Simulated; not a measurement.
**SiTe2 (CdCl2 (3R octahedral) bulk): from bands to localised orbitals**

Where do the localised orbitals of SiTe2 (CdCl2 (3R octahedral) bulk) sit, how far are they spread, and how do the settings change that? Plan: PBE, anion s p, 6×6×6; PBE, anion s p, 4×4×4; PBE, anion s p, 8×8×8; PBE, anion p, 6×6×6; PBE, all s p, disentangled, 6×6×6; PBE, cation s and anion p, disentangled, 6×6×6; r2SCAN, anion s p, 6×6×6; r2SCAN, all s p, disentangled, 6×6×6; r2SCAN, anion p, 6×6×6 (level, trial orbitals, Wannier mesh).

Method: plane waves, PAW.

**1. The structure to begin with**

Symmetry: R-3m, No. 166, trigonal system. Conventional cell: a = 3.775 Å, b = 3.775 Å, c = 20.638 Å, α = 90.00°, β = 90.00°, γ = 120.00°. Around Si (site symmetry -3m) lie 6 Te at 2.71 Å. Around Te (site symmetry 3m) lie 3 Si at 2.71 Å.

As a file:

```cif
data_structure
_symmetry_space_group_name_H-M 'P 1'
_symmetry_Int_Tables_number 1
_cell_length_a 7.2163
_cell_length_b 7.2163
_cell_length_c 7.2163
_cell_angle_alpha 30.329
_cell_angle_beta 30.329
_cell_angle_gamma 30.329
_cell_volume 84.92
loop_
_atom_site_label
_atom_site_type_symbol
_atom_site_fract_x
_atom_site_fract_y
_atom_site_fract_z
_atom_site_occupancy
Si1 Si 0.00000 0.00000 0.00000 1
Te1 Te 0.25520 0.25520 0.25520 1
Te2 Te 0.74480 0.74480 0.74480 1
```

The cell was relaxed beforehand with r2SCAN+rVV10; those runs aren't shown. No run includes spin-orbit coupling, which matters for Te.

**2. PBE, anion s p, 6×6×6**

File input.yaml:

```yaml
crystal:
  lattice:
    - [1.8876949122, 1.0898611658, 6.8791868388]
    - [-1.8876949122, 1.0898611658, 6.8791868388]
    - [0.0, -2.1797223313, 6.8791868388]
  atoms:
    - { symbol: Si, position: [0.0, 0.0, 0.0] }
    - { symbol: Te, position: [0.2551965242, 0.2551965242, 0.2551965242] }
    - { symbol: Te, position: [0.7448034758, 0.7448034758, 0.7448034758] }
kpoints:
  mp_grid: { grid: [6, 6, 6] }
  band_path:
    path:
      - [[0.0, 0.0, 0.0], [0.5, 0.5, 0.5], [0.8166002148311, 0.1833997851689, 0.5]]
      - [[0.5, -0.1833997851689, 0.1833997851689], [0.5, -2.324262611655e-17, -1.579800126593e-16], [0.0, 0.0, 0.0], [0.3416998925844, -0.3416998925844, -9.414288104977e-18]]
      - [[0.6583001074156, 1.859927059029e-16, 0.3416998925844], [0.5, -4.040343280141e-18, 0.5], [0.0, 0.0, 0.0]]
    npoints: 10
hamiltonian:
  xc: pbe
scf:
  occupations: { method: fermi_dirac, width: 0.02 }
  n_extra_bands: 6
output:
  forces: false
  stress: false
  eigenvalues: true
  wannier:
    kmesh: [6, 6, 6]
    projections: [{ species: Te, l: s, shell: 5 }, { species: Te, l: p, shell: 5 }]
    minimise: true
    write_hr: true
    conv_tol: 1.0e-08
    max_iter: 3000
  write_density: true
  write_potential: true
  elf: true
  volumetric_format: npy
```

The run is started by

```
dft run input.yaml --threads 4 --pin off --max-ram 3686MiB --backend cpu --events-out ev --progress --plain --runs-dir out
```

The program printed:

```text
Warning: RAYON_NUM_THREADS=4 ignored (pool sized by the plan → 4); use --threads N
basis.fft_grid_basis auto: the FFT boxes are laid along the combinations [[1, -1, 0], [0, 1, 0], [0, -1, 1]] of the cell's own vectors, 3.775, 7.216 and 3.775 Å long. The dense box has 27×50×27 points. Along the cell's own vectors, as sized, it would have 50×50×50, 3.43 times as many. Of the 12 symmetry operations that the crystal satisfies within crystal.symmetry.tolerance (time reversal apart; of a slab, those that keep its plane) the dense box along the cell's own vectors carries 12, and the one as laid loses 8 of those. basis.fft_grid_basis: typed keeps the cell's own vectors: state it where this run's energies or levels are differenced outside the engine with another run's, or held beside a run that keeps those vectors. Those combinations have planes normal to reciprocal vector 3, as the cell's own vectors have. Each planar average written beside output.write_density, output.write_potential has a row for each plane of the box: 27. The volumetric files lie along those combinations, not along the cell's own vectors: a cube or XSF file states them, and fields.json those of NumPy files.
scf.n_extra_bands = 6 over 18 filled bands (N_el = 36.0): the run solves 24 bands
Engine: dft, aarch64-unknown-linux-gnu
Pseudopotentials: kind: paw
Pseudopotential: Si, paw, valence charge 4, recommended cutoff 420 eV (normal), Si.paw
Pseudopotential: Te, paw, valence charge 16, recommended cutoff 420 eV (normal), Te.paw
Functional definition: PBE
  parameter kappa = 0.804
  parameter beta = 0.06672455060314922
  exchange = pbe_x(kappa = kappa, mu = beta*pi^2/3)
  correlation = pbe_c(beta = beta)
Crystal: 3 atoms, lattice volume = 84.916 Å³
Basis set: ecut = 420 eV, 1661 PW (Γ), FFT grids on a1−a2, a2, −a2+a3
Bands: 24, of which v1, the nominal top of the filled ones, is band 18 counted from 1 (17 counted from 0)
Symmetry: 12 space group operations
Space group: R-3m (ITA 166), of the structure as read, at distance tolerance 4.4e-5 Å
k-points: 32 of 216
Non-local potential: Si, projectors of the file, l = 0: 2, l = 1: 2, l = 2: 2
Non-local potential: Te, projectors of the file, l = 0: 2, l = 1: 2, l = 2: 2, l = 3: 2
PAW form: soft (Blöchl's): semilocal exchange-correlation on the pseudo side does not see the compensation charge
PAW one-centre angular grid: Si, 110 points (default); XC on 64 Gauss nodes
PAW one-centre angular grid: Te, 590 points (default); XC on 64 Gauss nodes
Initial density: superposition of atomic densities (neutral atoms: chi_scale 0, normalization atom), corrected by the library's trained network
Initial wavefunctions: pseudopotential atomic-orbital guess
Functional: x = pbe(κ = 0.804, μ = 0.2195149727645171), c = pbe(β = 0.06672455060314922)
SCF iter   1: F=—  HF=-14595.564577 eV  |F-HF|=—  |Δ(HF+E_count)|=         —  Δρ=2.40e-3  dr2=7.77e-3  ethr=1.77e-3  ⟨swp⟩=7.5  Hψ=4060  notcnv=0  defer=1
preconditioner: auto → LDOS  [insulator: Δε(μ)=0.055 eV  Ē_g=9.495 eV  σ=0.020 eV  W_gap=0.59  n_scr=22 (ndim 8)  ℏωp=16.1 eV  f_vac=0.028  D(μ)=1.56/eV (n_scr^D=2)  ε∞_Penn≈3.9  β→1.0]
SCF iter   2: F=—  HF=-14595.563229 eV  |F-HF|=—  |Δ(HF+E_count)|=   1.35e-3  Δρ=6.87e-4  dr2=3.67e-4  ethr=2.16e-5  ⟨swp⟩=3.4  Hψ=1752  notcnv=0  defer=42
SCF iter   3: F=—  HF=-14595.563182 eV  |F-HF|=—  |Δ(HF+E_count)|=   4.72e-5  Δρ=2.47e-4  dr2=5.08e-5  ethr=1.02e-6  ⟨swp⟩=2.0  Hψ=1305  notcnv=0  defer=42
SCF iter   4: F=—  HF=-14595.563168 eV  |F-HF|=—  |Δ(HF+E_count)|=   1.43e-5  Δρ=8.10e-5  dr2=6.99e-6  ethr=1.41e-7  ⟨swp⟩=2.0  Hψ=1305  notcnv=0  defer=42
SCF iter   5: F=—  HF=-14595.563167 eV  |F-HF|=—  |Δ(HF+E_count)|=   9.14e-7  Δρ=3.37e-5  dr2=1.64e-6  ethr=1.94e-8  ⟨swp⟩=2.0  Hψ=1303  notcnv=0  defer=42
SCF iter   6: F=-14595.563167 eV  HF=-14595.563167 eV  |F-HF|=3.06e-8  |Δ(HF+E_count)|=   2.88e-7  Δρ=8.02e-6  dr2=5.10e-8  ethr=2.78e-10  ⟨swp⟩=6.5  Hψ=2896  notcnv=0
SCF 1 converged in 6 iterations: F = -14595.563167 eV  dr2 = 5.10e-8
NSCF: frozen V_eff on 73 k-points
NSCF: frozen V_eff on 35 k-points
the Wannier pass solved 35 of the 216 points of its mesh, and has the states at the others by symmetry: states obtained by the crystal's operations at points that were solved too leave a residual of 2.22e-13 eV (read by the count's bands and the next), within 8.33e-6 eV
NSCF: frozen V_eff on 35 k-points
the Wannier pass solved 35 of the 216 points of its mesh, and has the states at the others by symmetry: states obtained by the crystal's operations at points that were solved too leave a residual of 3.59e-13 eV (read by the count's bands and the next), within 8.33e-6 eV
SCF converged after 6 iterations
Free energy (F): -14595.563167 eV
Harris-Foulkes:  -14595.563167 eV  (|F-HF|=3.06e-8)
Internal energy: -14595.560803 eV  (E = F + TS)
E sigma→0 (E₀):  -14595.561985 eV
Entropy (-TS):   -0.002364 eV (-0.788 meV/atom)
Fermi energy:    8.398865 eV
--- Per-component energies (eV) ---
  E_band       = -517.695148
  E_kinetic    = 402.266713
  E_local      = -2739.409715  (includes V_loc(G=0)·N_el)
  E_nonlocal   = -595.694793
  E_hartree    = 1716.460751
  E_xc         = -304.045415
  E_vxc        = -255.443926  (∫ρ·V_xc dr)
  E_paw        = -9837.177028  (= ΣΔE_a)
  E_vpaw       = -762.328527  (= ΣTr[D̂ρ^β])
  E_aug_tail   = -0.000400  (compensation charges beyond the density's cutoff)
  E_ewald      = -3237.960915
  E_smearing   = -0.002364  (= −TS)
  E_closure    = 0.000000  (closes the sum)
  Σ components = -14595.563167   (vs F -14595.563167, Δ=0.00e0)
--- Band table (eV; the first three rows and the last of 32) ---
  k-point 0: bands = ["-28.3556", "-28.3556", "-28.3552", "-28.3552", "-28.3009", "-28.3009", "-28.2981", "-28.2981", "-28.2852", "-28.2834", "-5.1863", "-3.1843", "1.7547", "7.4435", "7.7654", "7.7654", "8.2799", "8.2799", "9.3580", "11.5719", "11.6260", "11.6260", "13.4206", "14.9115"]
  k-point 1: bands = ["-28.3556", "-28.3552", "-28.3533", "-28.3530", "-28.3017", "-28.3012", "-28.2992", "-28.2983", "-28.2839", "-28.2823", "-4.8445", "-2.9486", "1.9251", "5.3285", "6.6258", "6.8129", "7.5148", "8.4241", "10.0958", "11.5740", "12.1472", "12.8143", "13.6007", "14.5559"]
  k-point 2: bands = ["-28.3558", "-28.3552", "-28.3489", "-28.3486", "-28.3032", "-28.3017", "-28.3011", "-28.2987", "-28.2812", "-28.2802", "-3.8801", "-2.4432", "1.4389", "3.6371", "4.8797", "5.9026", "7.1590", "7.9236", "8.6513", "11.4776", "12.7238", "12.9601", "13.6020", "15.5821"]
  k-point 31: bands = ["-28.3556", "-28.3556", "-28.3553", "-28.3553", "-28.3005", "-28.3005", "-28.2986", "-28.2986", "-28.2847", "-28.2839", "-5.0896", "-3.4455", "2.6514", "5.5732", "7.7076", "7.7076", "8.3602", "8.3602", "10.2536", "11.4139", "11.5889", "11.5889", "15.0296", "15.0296"]
Wannier search: line search 1 of at most 3000: gauge-dependent spread (as the search counts it) 6.3233758 Å², largest recent change 1.8e0 Å² and fall left 4.7e-2 Å² against conv_tol 1.0e-8 Å², 0 stops escaped
```

It took 5.9 s on 4 threads of Arm Neoverse V1, shared host; peak memory 0.48 GiB.

wannier.win names the bands that the functions span: 11-13, combinations of 14-19 (counted from 1; 18 are filled by count, though the bands overlap). Combinations are drawn from entangled bands, so such a model needn't follow any one band.

The head of wannier.spreads.toml:

```toml
omega_i_ang2 = 16.661792718860113
omega_d_ang2 = 0.04986491292647782
omega_od_ang2 = 2.0098556500472258
omega_total_ang2 = 18.721513281833815
least_projectability = 0.5529931324739408
b_vectors_match_mmn = true
n_iter = 28
converged = true
rejected_fitted_steps = 0
```

The functions (centres in Å, on-site energies from the highest level of the last filled band):

| n | x | y | z | spread (Å²) | on-site (eV) | nearest atoms | distance (Å) |
| --- | --- | --- | --- | --- | --- | --- | --- |
| 1 | 0.000 | 0.000 | 4.788 | 2.437 | -5.867 | Te2 | 0.48 |
| 2 | 0.000 | 0.000 | 15.849 | 2.437 | -5.867 | Te3 | 0.48 |
| 3 | -0.742 | 0.428 | 5.842 | 2.308 | -5.398 | Te2 | 1.03 |
| 4 | 0.742 | 0.428 | 5.842 | 2.308 | -5.398 | Te2 | 1.03 |
| 5 | 0.000 | -0.856 | 5.842 | 2.308 | -5.398 | Te2 | 1.03 |
| 6 | 0.742 | -0.428 | 14.795 | 2.308 | -5.398 | Te3 | 1.03 |
| 7 | -0.742 | -0.428 | 14.795 | 2.308 | -5.398 | Te3 | 1.03 |
| 8 | 0.000 | 0.856 | 14.795 | 2.308 | -5.398 | Te3 | 1.03 |

The largest hoppings ⟨m, 0|H|n, R⟩, one of each Hermitian pair (signs follow the phases of the functions):

| m | n | R | distance (Å) | t (eV) |
| --- | --- | --- | --- | --- |
| 2 | 7 | 0 0 0 | 1.36 | 2.198 |
| 1 | 3 | 0 0 0 | 1.36 | -2.198 |
| 2 | 6 | 0 0 0 | 1.36 | 2.198 |
| 2 | 8 | 0 0 0 | 1.36 | -2.198 |
| 1 | 5 | 0 0 0 | 1.36 | 2.198 |
| 1 | 4 | 0 0 0 | 1.36 | -2.198 |
| 3 | 5 | 0 0 0 | 1.48 | 1.698 |
| 3 | 4 | 0 0 0 | 1.48 | -1.698 |

Interpolated bands at the corners of the path, eV from the highest level of the last filled band:

| point | e1 | e2 | e3 | e4 | e5 | e6 | e7 | e8 |
| --- | --- | --- | --- | --- | --- | --- | --- | --- |
| Γ | -13.76 | -11.75 | -6.81 | -1.13 | -0.80 | -0.80 | -0.29 | -0.29 |
| T | -13.66 | -12.01 | -5.92 | -3.00 | -0.86 | -0.86 | -0.21 | -0.21 |
| H_2 | -10.93 | -10.82 | -8.40 | -5.06 | -4.67 | -4.39 | -1.73 | -1.68 |
| H_0 | -10.93 | -10.82 | -8.40 | -5.06 | -4.67 | -4.39 | -1.73 | -1.68 |
| L | -11.32 | -11.15 | -8.00 | -5.61 | -3.33 | -2.99 | -2.27 | -0.91 |
| Γ | -13.76 | -11.75 | -6.81 | -1.13 | -0.80 | -0.80 | -0.29 | -0.29 |
| S_0 | -10.90 | -10.84 | -8.41 | -4.88 | -4.84 | -4.43 | -1.78 | -1.67 |
| S_2 | -10.90 | -10.84 | -8.41 | -4.88 | -4.84 | -4.43 | -1.78 | -1.67 |
| F | -11.38 | -11.06 | -8.09 | -5.79 | -3.16 | -3.07 | -0.89 | -0.67 |
| Γ | -13.76 | -11.75 | -6.81 | -1.13 | -0.80 | -0.80 | -0.29 | -0.29 |

Along the path each interpolated band stays within 0.01, 0.01, 0.02, 0.23, 0.12, 0.08, 0.10, 0.20 eV of the nearest computed level, from the lowest band up.

Axes a, b and c in the maps are those of this run's conventional cell (a, b, c = 3.775, 3.775, 20.638 Å).

Density in a lattice plane of the grid's cell (edges 3.78 and 20.64 Å, at 0.000 of the third edge), which holds Si and Te.

Ten even steps from '0' (0.01 e/Å³) to '9' (16.76 e/Å³):
```
000000
000000
000000
000000
920002
000000
000000
000000
000000
000000
000000
000000
000000
000000
920002
000000
000000
000000
000000
000000
```
Columns run along the first of these edges and rows up along the second, over one cell in 6 and 20 even steps from the bottom left corner. Atoms in the plane (fractional): Si at (0.00, 0.00), Te at (0.00, 0.26), Te at (0.00, 0.74).

ELF in the same plane.

Ten even steps from ' ' (0.01) to '@' (0.75):
```
**####**####
  ::%%%%%%::
    ..--..  
@@@@++  ++@@
  --##..##--
++####++####
  ..**@@**..
  ::######::
  ::##@@##::
            
  ::##@@##::
  ::######::
  ..**@@**..
++####++####
  --##..##--
@@@@++  ++@@
    ..--..  
  ::%%%%%%::
**####**####
%%**++..++**
```
Columns run along the first of these edges and rows up along the second, over one cell in 6 and 20 even steps from the bottom left corner. Atoms in the plane (fractional): Si at (0.00, 0.00), Te at (0.00, 0.26), Te at (0.00, 0.74).

Both are smooth fields of the valence electrons: close to the nuclei they are not physical.

Maxima of ELF outside the ion cores: 0.82 on the Si–Te line, 1.0 Å from Si; 0.79 beside Te, off the lines to its neighbours, 1.4 Å from Te.

**3. PBE, anion s p, 4×4×4**

input.yaml: that of step 2 with these lines changed.

```diff
@@ -27,3 +27,3 @@
   wannier:
-    kmesh: [6, 6, 6]
+    kmesh: [4, 4, 4]
     projections: [{ species: Te, l: s, shell: 5 }, { species: Te, l: p, shell: 5 }]
```

The run is started by

```
dft run input.yaml --threads 4 --pin off --max-ram 3686MiB --backend cpu --events-out ev --progress --plain --runs-dir out
```

The program printed, shortened:

```text
Warning: RAYON_NUM_THREADS=4 ignored (pool sized by the plan → 4); use --threads N
[...]
scf.n_extra_bands = 6 over 18 filled bands (N_el = 36.0): the run solves 24 bands
[...]
Pseudopotentials: kind: paw
Pseudopotential: Si, paw, valence charge 4, recommended cutoff 420 eV (normal), Si.paw
Pseudopotential: Te, paw, valence charge 16, recommended cutoff 420 eV (normal), Te.paw
Functional definition: PBE
[...]
Crystal: 3 atoms, lattice volume = 84.916 Å³
[...]
SCF converged after 6 iterations
Free energy (F): -14595.563167 eV
[...]
E sigma→0 (E₀):  -14595.561985 eV
Entropy (-TS):   -0.002364 eV (-0.788 meV/atom)
Fermi energy:    8.398865 eV
[...]
--- Band table (eV; the first three rows and the last of 32) ---
[... band rows left out ...]
[...]
Wannier search: line search 1 of at most 3000: gauge-dependent spread (as the search counts it) 6.0880381 Å², largest recent change 1.4e0 Å² and fall left 7.4e-2 Å² against conv_tol 1.0e-8 Å², 0 stops escaped
```

Run time: 3.6 s. Hardware: 4 threads of Arm Neoverse V1, shared host; peak memory 0.38 GiB.

wannier.win names the bands that the functions span: 11-13, combinations of 14-19 (counted from 1; 18 are filled by count, though the bands overlap). Combinations are drawn from entangled bands, so such a model needn't follow any one band.

The head of wannier.spreads.toml:

```toml
omega_i_ang2 = 14.882123066434787
omega_d_ang2 = 0.03974568276962755
omega_od_ang2 = 2.0746451765531746
omega_total_ang2 = 16.99651392575759
least_projectability = 0.5656120046343192
b_vectors_match_mmn = true
n_iter = 26
converged = true
rejected_fitted_steps = 1
```

The functions (centres in Å, on-site energies from the highest level of the last filled band):

| n | x | y | z | spread (Å²) | on-site (eV) | nearest atoms | distance (Å) |
| --- | --- | --- | --- | --- | --- | --- | --- |
| 1 | 0.000 | 0.000 | 4.768 | 2.314 | -5.838 | Te2 | 0.50 |
| 2 | 0.000 | 0.000 | 15.869 | 2.314 | -5.838 | Te3 | 0.50 |
| 3 | -0.752 | 0.434 | 5.846 | 2.061 | -5.393 | Te2 | 1.04 |
| 4 | 0.752 | 0.434 | 5.846 | 2.061 | -5.393 | Te2 | 1.04 |
| 5 | 0.000 | -0.869 | 5.846 | 2.061 | -5.393 | Te2 | 1.04 |
| 6 | 0.752 | -0.434 | 14.791 | 2.061 | -5.393 | Te3 | 1.04 |
| 7 | -0.752 | -0.434 | 14.791 | 2.061 | -5.393 | Te3 | 1.04 |
| 8 | 0.000 | 0.869 | 14.791 | 2.061 | -5.393 | Te3 | 1.04 |

Along the path each interpolated band stays within 0.06, 0.02, 0.11, 0.36, 0.23, 0.20, 0.28, 0.32 eV of the nearest computed level, from the lowest band up.

**4. PBE, anion s p, 8×8×8**

input.yaml: that of step 3 with these lines changed.

```diff
@@ -27,3 +27,3 @@
   wannier:
-    kmesh: [4, 4, 4]
+    kmesh: [8, 8, 8]
     projections: [{ species: Te, l: s, shell: 5 }, { species: Te, l: p, shell: 5 }]
@@ -33,5 +33 @@
     max_iter: 3000
-  write_density: true
-  write_potential: true
-  elf: true
-  volumetric_format: npy
```

The run is started by

```
dft run input.yaml --threads 4 --pin off --max-ram 3686MiB --backend cpu --events-out ev --progress --plain --runs-dir out
```

The program printed, shortened:

```text
Warning: RAYON_NUM_THREADS=4 ignored (pool sized by the plan → 4); use --threads N
[...]
scf.n_extra_bands = 6 over 18 filled bands (N_el = 36.0): the run solves 24 bands
[...]
Pseudopotentials: kind: paw
Pseudopotential: Si, paw, valence charge 4, recommended cutoff 420 eV (normal), Si.paw
Pseudopotential: Te, paw, valence charge 16, recommended cutoff 420 eV (normal), Te.paw
Functional definition: PBE
[...]
Crystal: 3 atoms, lattice volume = 84.916 Å³
[...]
SCF converged after 6 iterations
Free energy (F): -14595.563167 eV
[...]
E sigma→0 (E₀):  -14595.561985 eV
Entropy (-TS):   -0.002364 eV (-0.788 meV/atom)
Fermi energy:    8.398865 eV
[...]
--- Band table (eV; the first three rows and the last of 32) ---
[... band rows left out ...]
[...]
Wannier search: line search 1 of at most 3000: gauge-dependent spread (as the search counts it) 6.3773819 Å², largest recent change 2.0e0 Å² and fall left 3.1e-2 Å² against conv_tol 1.0e-8 Å², 0 stops escaped
```

It took 9.9 s on 4 threads of Arm Neoverse V1, shared host; peak memory 0.71 GiB.

wannier.win names the bands that the functions span: 11-13, combinations of 14-19 (counted from 1; 18 are filled by count, though the bands overlap). Combinations are drawn from entangled bands, so such a model needn't follow any one band.

The head of wannier.spreads.toml:

```toml
omega_i_ang2 = 17.472210405319288
omega_d_ang2 = 0.05490868875686169
omega_od_ang2 = 1.8929816145847937
omega_total_ang2 = 19.420100708660943
least_projectability = 0.5445943500433561
b_vectors_match_mmn = true
n_iter = 27
converged = true
rejected_fitted_steps = 0
```

The functions (centres in Å, on-site energies from the highest level of the last filled band):

| n | x | y | z | spread (Å²) | on-site (eV) | nearest atoms | distance (Å) |
| --- | --- | --- | --- | --- | --- | --- | --- |
| 1 | 0.000 | 0.000 | 4.794 | 2.432 | -5.892 | Te2 | 0.47 |
| 2 | 0.000 | 0.000 | 15.844 | 2.432 | -5.892 | Te3 | 0.47 |
| 3 | -0.740 | 0.427 | 5.844 | 2.426 | -5.393 | Te2 | 1.03 |
| 4 | 0.740 | 0.427 | 5.844 | 2.426 | -5.393 | Te2 | 1.03 |
| 5 | 0.000 | -0.855 | 5.844 | 2.426 | -5.393 | Te2 | 1.03 |
| 6 | 0.740 | -0.427 | 14.794 | 2.426 | -5.393 | Te3 | 1.03 |
| 7 | -0.740 | -0.427 | 14.794 | 2.426 | -5.393 | Te3 | 1.03 |
| 8 | 0.000 | 0.855 | 14.794 | 2.426 | -5.393 | Te3 | 1.03 |

Along the path each interpolated band stays within 0.01, 0.00, 0.02, 0.13, 0.12, 0.04, 0.08, 0.13 eV of the nearest computed level, from the lowest band up.

(Part 1 of 4 ends here.)
